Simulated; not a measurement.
# HfGe (P-6m2): convergence with xc grid

Aim: find how far xc grid must go before the results for HfGe settle, at PBE+U. This setting moves, with any that are tied to it; all else stays.

Everything below comes from runs of the program. Logs are shortened: lines on timing, memory, paths and dates and some standing lists are left out, and cuts for length are marked.

## Step 1: The structure

Symmetry: P-6m2, No. 187, hexagonal system. Conventional cell: a = 3.934 Å, b = 3.934 Å, c = 3.510 Å, α = 90.00°, β = 90.00°, γ = 120.00°. Around Hf (site symmetry -6m2) lie 3 Ge at 2.27 Å. Ge (site symmetry -6m2) is surrounded by 3 Hf at 2.27 Å.

The cell was built by a generator and needn't be a form met in nature.

## Step 2: With xc grid 1

Contents of input.yaml:

```yaml
crystal:
  lattice:
    - [3.93350939, 0.0, 0.0]
    - [-1.96675469, 3.40651905, 0.0]
    - [0.0, 0.0, 3.50961939]
  atoms:
    - { symbol: Hf, position: [0.0, 0.0, 0.5] }
    - { symbol: Ge, position: [0.33333333, 0.66666667, 0.5] }
hamiltonian:
  xc: pbe
  pseudopotentials: { kind: paw, level: accurate }
  hubbard: { sites: [{ species: Hf, l: d, u_eff: 3.5 }] }
kpoints:
  mp_grid: { grid: [7, 7, 6] }
scf:
  occupations: { method: methfessel_paxton, width: 0.1 }
output:
  forces: true
  stress: true
  eigenvalues: true
basis:
  xc_grid: 1
```

Potentials or basis: built-in PAW earlier set.

Run with:

```sh
$ dft run input.yaml --threads 2 --pin off --max-ram 5632MiB --backend cpu --events-out ev --progress --plain --runs-dir out
```

Run time: 9.3 s. Hardware: 2 threads of Arm Neoverse N1, shared host; peak memory 0.38 GiB.

Results:

```yaml
Free_energy: -20024.9655 eV
Pressure: 42.2 GPa
Band_gap_on_the_k_mesh: none (metal or under the smearing width)
```

## Step 3: With xc grid 2

input.yaml: that of step 2 with these lines changed.

```diff
@@ -21,2 +21,2 @@
 basis:
-  xc_grid: 1
+  xc_grid: 2
```

Potentials or basis: built-in PAW earlier set.

Run with:

```sh
$ dft run input.yaml --threads 2 --pin off --max-ram 5632MiB --backend cpu --events-out ev --progress --plain --runs-dir out
```

Run time: 9.4 s. Hardware: 2 threads of Arm Neoverse N1, shared host; peak memory 0.38 GiB.

Results:

```
Free energy            : -20024.9655 eV
Pressure               : 42.2 GPa
Band gap on the k mesh : none (metal or under the smearing width)
```

## Step 4: With xc grid 3

input.yaml: that of step 3 with these lines changed.

```diff
@@ -21,2 +21,2 @@
 basis:
-  xc_grid: 2
+  xc_grid: 3
```

Run with:

```sh
$ dft run input.yaml --threads 2 --pin off --max-ram 5632MiB --backend cpu --events-out ev --progress --plain --runs-dir out
```

It took 9.5 s on 2 threads of Arm Neoverse N1, shared host; peak memory 0.41 GiB.

It converged, with:

| Item | Value |
| --- | --- |
| Free energy | -20024.9655 eV |
| Pressure | 42.2 GPa |
| Band gap on the k mesh | none (metal or under the smearing width) |

## Step 5: With xc grid 4

input.yaml: that of step 4 with these lines changed.

```diff
@@ -21,2 +21,2 @@
 basis:
-  xc_grid: 3
+  xc_grid: 4
```

Run with:

```sh
$ dft run input.yaml --threads 2 --pin off --max-ram 5632MiB --backend cpu --events-out ev --progress --plain --runs-dir out
```

It took 9.8 s on 2 threads of Arm Neoverse N1, shared host; peak memory 0.44 GiB.

Results (log left out):

| Item | Value |
| --- | --- |
| Free energy | -20024.9655 eV |
| Pressure | 42.2 GPa |
| Band gap on the k mesh | none (metal or under the smearing width) |

## Step 6: With xc grid 5

input.yaml: that of step 5 with these lines changed.

```diff
@@ -21,2 +21,2 @@
 basis:
-  xc_grid: 4
+  xc_grid: 5
```

Potentials or basis: built-in PAW earlier set.

Run with:

```sh
$ dft run input.yaml --threads 2 --pin off --max-ram 5632MiB --backend cpu --events-out ev --progress --plain --runs-dir out
```

What it wrote:

```text
Warning: RAYON_NUM_THREADS=2 ignored (pool sized by the plan → 2); use --threads N
Hf: projections on atomic orbitals take those of the free atom [Kr 4d10] 4f14 5s2 5p6 5d2 6s2, of charge +0.00 (hamiltonian.pseudopotentials.projection_atoms); the dataset's partial waves leave at most 9.9e-6 of an orbital's norm unspanned inside its sphere
Ge: projections on atomic orbitals take those of the free atom [Ar] 3d10 4s2 4p2, of charge +0.00 (hamiltonian.pseudopotentials.projection_atoms); the dataset's partial waves leave at most 2.3e-7 of an orbital's norm unspanned inside its sphere
Engine: dft, aarch64-unknown-linux-gnu
Pseudopotentials: kind: paw, level: accurate
Pseudopotential: Hf, paw, valence charge 26, recommended cutoff 620 eV (high), Hf.paw
Pseudopotential: Ge, paw, valence charge 14, recommended cutoff 560 eV (normal), Ge.paw#accurate
Functional definition: PBE
  parameter kappa = 0.804
  parameter beta = 0.06672455060314922
  exchange = pbe_x(kappa = kappa, mu = beta*pi^2/3)
  correlation = pbe_c(beta = beta)
Crystal: 2 atoms, lattice volume = 47.027 Å³
Basis set: ecut = 620 eV, 1653 PW (Γ), exchange–correlation on 160×160×150 points (125 copies of the dense FFT grid, shifted against one another)
Bands: 24, of which v1, the nominal top of the filled ones, is band 20 counted from 1 (19 counted from 0)
Symmetry: 12 space group operations
Space group: P-6m2 (ITA 187), of the structure as read, at distance tolerance 3.6e-5 Å
k-points: 32 of 294 (time reversal used)
Non-local potential: Hf, projectors of the file, l = 0: 3, l = 1: 3, l = 2: 2, l = 3: 3
Non-local potential: Ge, projectors of the file, l = 0: 3, l = 1: 3, l = 2: 3, l = 3: 2, l = 4: 1
PAW form: soft (Blöchl's): semilocal exchange-correlation on the pseudo side does not see the compensation charge
PAW one-centre angular grid: Hf, 590 points (default); XC on 96 Gauss nodes
PAW one-centre angular grid: Ge, 590 points (default); XC on 64 Gauss nodes
Initial density: superposition of atomic densities (chi_scale 0.1, normalization cell, long waves kept (reshape's long-wave potential 0.00 eV rms))
Initial wavefunctions: pseudopotential atomic-orbital guess
Functional: x = pbe(κ = 0.804, μ = 0.2195149727645171), c = pbe(β = 0.06672455060314922)
SCF iter   1: F=—  HF=-20025.323994 eV  |F-HF|=—  |Δ(HF+E_count)|=         —  Δρ=7.41e-2  dr2=1.95e0  ethr=3.10e-3  ⟨swp⟩=5.2  Hψ=2824  notcnv=0
preconditioner: auto → Kerker (q_TF=auto, 2.656 Å⁻¹)  [metal: Δε(μ)=0.006 eV  Ē_g=19.344 eV  σ=0.100 eV  W_gap=0.05  n_scr=20 (ndim 8)  ℏωp=33.4 eV  f_vac=0.017  D(μ)=0.67/eV (n_scr^D=0)]
SCF iter   2: F=—  HF=-20025.086711 eV  |F-HF|=—  |Δ(HF+E_count)|=   2.37e-1  S|Δr|=    0.00e0  Δρ=3.98e-2  dr2=7.56e-1  ethr=3.10e-3  ⟨swp⟩=2.1  Hψ=1615  notcnv=0
preconditioner: auto → Resta (q_TF=auto, 2.656 Å⁻¹)  ε∞=4.0  [insulator: Δε(μ)=0.169 eV  Ē_g=19.312 eV  σ=0.100 eV  W_gap=0.97  n_scr=20 (ndim 8)  ℏωp=33.4 eV  f_vac=0.019  D(μ)=0.14/eV (n_scr^D=0)  ε∞_Penn≈4.0]
SCF iter   3: F=—  HF=-20024.982758 eV  |F-HF|=—  |Δ(HF+E_count)|=   1.04e-1  S|Δr|=    0.00e0  Δρ=1.07e-2  dr2=6.57e-2  ethr=1.89e-3  ⟨swp⟩=2.8  Hψ=1534  notcnv=0
SCF iter   4: F=—  HF=-20024.961910 eV  |F-HF|=—  |Δ(HF+E_count)|=   2.08e-2  S|Δr|=    0.00e0  Δρ=6.16e-3  dr2=1.27e-2  ethr=1.64e-4  ⟨swp⟩=2.0  Hψ=1744  notcnv=0
SCF iter   5: F=—  HF=-20024.964742 eV  |F-HF|=—  |Δ(HF+E_count)|=   2.83e-3  S|Δr|=    0.00e0  Δρ=2.84e-3  dr2=3.70e-3  ethr=3.18e-5  ⟨swp⟩=2.0  Hψ=1410  notcnv=0
SCF iter   6: F=—  HF=-20024.965264 eV  |F-HF|=—  |Δ(HF+E_count)|=   5.22e-4  S|Δr|=    0.00e0  Δρ=1.06e-3  dr2=6.26e-4  ethr=9.25e-6  ⟨swp⟩=2.0  Hψ=1404  notcnv=0
SCF iter   7: F=—  HF=-20024.965454 eV  |F-HF|=—  |Δ(HF+E_count)|=   1.90e-4  S|Δr|=    0.00e0  Δρ=2.33e-4  dr2=3.97e-5  ethr=1.56e-6  ⟨swp⟩=3.0  Hψ=1408  notcnv=0
SCF iter   8: F=—  HF=-20024.965460 eV  |F-HF|=—  |Δ(HF+E_count)|=   5.43e-6  S|Δr|=    0.00e0  Δρ=7.41e-5  dr2=3.34e-6  ethr=9.93e-8  ⟨swp⟩=2.0  Hψ=1319  notcnv=0
SCF iter   9: F=—  HF=-20024.965461 eV  |F-HF|=—  |Δ(HF+E_count)|=   1.41e-6  S|Δr|=    0.00e0  Δρ=2.92e-5  dr2=4.64e-7  ethr=8.34e-9  ⟨swp⟩=3.0  Hψ=1359  notcnv=0
SCF iter  10: F=-20024.965461 eV  HF=-20024.965461 eV  |F-HF|=3.59e-9  |Δ(HF+E_count)|=   3.51e-7  S|Δr|=    0.00e0  Δρ=6.52e-6  dr2=2.79e-8  ethr=2.50e-10  ⟨swp⟩=7.0  Hψ=3540  notcnv=0
SCF 1 converged in 10 iterations: F = -20024.965461 eV  dr2 = 2.79e-8
SCF converged after 10 iterations
Stability not checked: this state was not tested for a lower state beside it, because cold or Methfessel-Paxton smearing, or corrected tetrahedra, fill the levels in a way that the test cannot read (fill_not_monotonic; see scf.lower_state_search)
Free energy (F): -20024.965461 eV
Harris-Foulkes:  -20024.965461 eV  (|F-HF|=3.59e-9)
Internal energy: -20024.963214 eV  (E = F + TS)
E sigma→0 (E₀):  -20024.964899 eV
Entropy (-TS):   -0.002248 eV (-1.124 meV/atom)
Fermi energy:    12.451267 eV
Step filling:    the computed levels leave a gap of 0.0167 eV = 0.2 smearing widths at the electron count; against every level under it full and every level over it empty, smearing changes F+E_penalty+E_count by -1.577 meV and its σ→0 estimate by -1.015 meV
--- Per-component energies (eV) ---
  E_band       = -255.169055
  E_kinetic    = 650.147846
  E_local      = -12907.851057  (includes V_loc(G=0)·N_el)
  E_nonlocal   = 3128.268973
  E_hartree    = 4632.692882
  E_xc         = -951.779438
  E_vxc        = -352.023244  (∫ρ·V_xc dr)
  E_hubbard    = 3.294507  (on-site DFT+U / exact-exchange correction)
  E_vhub       = 1.463316  (the Hubbard potential's part of the band-sum identity)
  E_paw        = -8976.883648  (= ΣΔE_a, less E_core_relax)
  E_vpaw       = -40.556483  (= ΣTr[D̂ρ^β], less what the cores' own moments, if any, meet on the grid)
  E_core_relax = -0.001184  (the energy of the cores' relaxation)
  E_aug_tail   = -0.000095  (compensation charges beyond the density's cutoff)
  E_ewald      = -5602.851998
  E_smearing   = -0.002248  (= −TS)
  E_closure    = 0.000000  (closes the sum)
  Σ components = -20024.965461   (vs F -20024.965461, Δ=0.00e0)
--- Forces (eV/Å), atoms counted from 1 ---
  atom   1  Hf     0.00000000    -0.00000000    -0.00000000
  atom   2  Ge     0.00000000     0.00000000     0.00000000
  max |Σ_I F_I| component: 8.14e-16 eV/Å
--- Stress (GPa, compression-positive) ---
       67.306241       0.000000       0.000000
        0.000000      67.306241       0.000000
        0.000000       0.000000      -7.940766
  P = ⅓ Tr σ = 42.2239 GPa (422.239 kbar)
--- Band table (eV; the first three rows and the last of 32) ---
  k-point 0: bands = ["-50.0037", "-18.8399", "-18.8399", "-18.7296", "-11.4385", "-11.3991", "-11.3991", "-11.3084", "-11.3084", "0.0300", "0.0300", "0.0323", "0.0647", "0.0647", "0.0771", "0.1792", "2.1817", "9.8124", "9.8124", "10.9119", "14.7581", "16.3712", "16.3712", "17.3271"]
  k-point 1: bands = ["-50.0025", "-18.8364", "-18.8364", "-18.7665", "-11.4339", "-11.4007", "-11.4007", "-11.3083", "-11.3083", "0.0276", "0.0326", "0.0326", "0.0638", "0.0638", "0.0837", "0.1792", "2.4157", "9.9084", "9.9084", "10.6983", "14.4425", "15.8126", "15.8126", "17.5964"]
  k-point 2: bands = ["-49.9982", "-18.8405", "-18.8299", "-18.8299", "-11.4247", "-11.4039", "-11.4039", "-11.3081", "-11.3081", "0.0186", "0.0379", "0.0379", "0.0621", "0.0621", "0.0948", "0.1793", "2.9748", "9.6325", "10.1130", "10.1130", "15.0146", "15.0146", "15.4737", "18.2468"]
  k-point 31: bands = ["-49.9957", "-18.8825", "-18.8724", "-18.8331", "-11.4466", "-11.4177", "-11.4061", "-11.3906", "-11.3620", "0.0226", "0.0239", "0.0325", "0.0565", "0.0624", "0.1498", "0.1764", "5.2062", "9.5447", "10.1734", "12.2493", "12.8686", "13.8996", "14.7871", "17.1247"]
Occupation matrices written to <dir>
```

Wall time 10 s (2 threads of Arm Neoverse N1, shared host); peak memory 0.52 GiB.

What came out:

```yaml
Free_energy: -20024.9655 eV
Pressure: 42.2 GPa
Band_gap_on_the_k_mesh: none (metal or under the smearing width)
```

## Step 7: Summary

```tsv
xc grid	energy less the tightest run, at zero smearing (meV/atom)	SCF cycles	CPU time (s)	peak memory (GiB)
1	0.00	10	18	0.38
2	0.00	10	18	0.38
3	0.00	10	18	0.41
4	0.00	10	19	0.44
5	0.00	10	20	0.52
```

Against the tightest run, the energy stays within 1 meV/atom from 1 on. The tightest run that finished is the yardstick and may itself not be fully converged.

Caveats: the pressure on the cell as given is tens of GPa; U without spin polarisation on a metal has little footing; the U is typed as a test and isn't derived for this compound.
